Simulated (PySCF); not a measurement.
**MoNH2SClO (SMILES [NH2][Mo](=[O])(=[S])[Cl]) at PBE0/def2-SVP (density fitting with def2-universal-jkfit, core potential)**

What is the vertical ionisation energy of MoNH2SClO at PBE0/def2-SVP (density fitting with def2-universal-jkfit, core potential)? The job is set up through a Python script.

The calculation is run with PySCF 2.14.0.

2 further runs of the same task are left out: 2 that didn't finish.

## (1) The structure to begin with

The species is MoNH2SClO (7 atoms), meant as a singlet with charge 0. As SMILES, `[NH2][Mo](=[O])(=[S])[Cl]`. Geometry: relaxed at PBE0-D4/def2-TZVP. This is one conformer, not always the lowest.

Bond lengths: N1–Mo2 1.906 Å, Mo2–O3 1.666 Å, Mo2–S4 2.107 Å, Mo2–Cl5 2.259 Å, N1–H6 1.010 Å, N1–H7 1.010 Å. Angles: N1–Mo2–O3 108.2°, N1–Mo2–S4 108.3°, N1–Mo2–Cl5 110.2°, O3–Mo2–S4 110.9°, O3–Mo2–Cl5 109.6°, S4–Mo2–Cl5 109.7°, Mo2–N1–H6 124.6°, Mo2–N1–H7 122.2°, H6–N1–H7 112.0°.

## (2) A single-point energy at PBE0/def2-SVP (density fitting with def2-universal-jkfit, core potential)

Contents of job.py:

```python
from pyscf import gto, dft

system = gto.M(
    atom=[
    ('N', (-0.726200, 0.693000, 0.651800)),
    ('Mo', (0.482700, -0.414900, -0.319200)),
    ('O', (1.677900, -0.920100, 0.726300)),
    ('S', (-0.593600, -2.059200, -1.079200)),
    ('Cl', (1.408100, 0.744800, -2.023300)),
    ('H', (-1.719100, 0.749200, 0.476900)),
    ('H', (-0.468700, 1.139200, 1.521100)),
],
    max_memory=1860,
    ecp={'Mo': 'def2-svp'},
    basis='def2-svp',
    verbose=3,
    spin=0,
)

calc0 = dft.RKS(system)
calc0.xc = 'pbe0'
calc0 = calc0.density_fit(auxbasis='def2-universal-jkfit')
calc0.conv_tol = 1e-10
calc0.grids.level = 4
calc0.kernel()
if not calc0.converged:
    calc0 = calc0.newton().run(calc0.mo_coeff, calc0.mo_occ)

e_tot = calc0.e_tot
print('Final energy', e_tot)
```

The run is started by

```bash
$ OMP_NUM_THREADS=1 python job.py
```

What it wrote:

```text
converged SCF energy = -1057.1222050244
Final energy -1057.122205024399
```

Wall time 20 s (1 thread of Arm Neoverse V2, shared host); peak memory 0.47 GiB.

## (3) The doublet cation, same level

Contents of geometry.xyz:

```xyz
7
ClH2MoNOS
N     -0.726200     0.693000     0.651800
Mo     0.482700    -0.414900    -0.319200
O      1.677900    -0.920100     0.726300
S     -0.593600    -2.059200    -1.079200
Cl     1.408100     0.744800    -2.023300
H     -1.719100     0.749200     0.476900
H     -0.468700     1.139200     1.521100
```

Contents of job.py:

```python
from pyscf import gto, dft

mol = gto.Mole()
mol.atom = 'geometry.xyz'
mol.verbose = 3
mol.ecp = {'Mo': 'def2-svp'}
mol.spin = 1
mol.basis = 'def2-svp'
mol.max_memory = 1860
mol.charge = 1
mol.build()

ks = dft.UKS(mol, xc='pbe0')
ks = ks.density_fit(auxbasis='def2-universal-jkfit')
ks.grids.level = 4
ks.conv_tol = 1e-10
ks.kernel()
if not ks.converged:
    ks = ks.newton().run(ks.mo_coeff, ks.mo_occ)

e_final = ks.e_tot
print('E = %.10f Eh' % e_final)
```

The run is started by

```bash
$ OMP_NUM_THREADS=1 python job.py
```

What it wrote:

```text
converged SCF energy = -1056.76109687908  <S^2> = 0.76914731  2S+1 = 2.0190565
E = -1056.7610968791 Eh
```

Wall time 71 s (1 thread of Arm Neoverse V2, shared host); peak memory 0.48 GiB.

## (4) What came out

Level: PBE0/def2-SVP (density fitting with def2-universal-jkfit, core potential).

```
                                          quantity           value
                   singlet MoNH2SClO: total energy  -1057.12221 Eh
                  singlet MoNH2SClO: dipole moment          3.89 D
                    singlet MoNH2SClO: HOMO energy        -7.84 eV
                    singlet MoNH2SClO: LUMO energy        -3.02 eV
                  singlet MoNH2SClO: HOMO–LUMO gap         4.82 eV
                      doublet cation: total energy  -1056.76110 Eh
doublet cation: HOMO energy (highest over α and β)       -13.86 eV
 doublet cation: LUMO energy (lowest over α and β)       -11.77 eV
                              doublet cation: ⟨S²⟩           0.769
vertical ionisation energy (to the doublet cation)        9.826 eV
```

**Reading.** The vertical ionisation energy comes to 9.83 eV (948 kJ/mol). −ε(HOMO) before ionisation, 7.84 eV, is 1.99 eV below this ionisation energy.
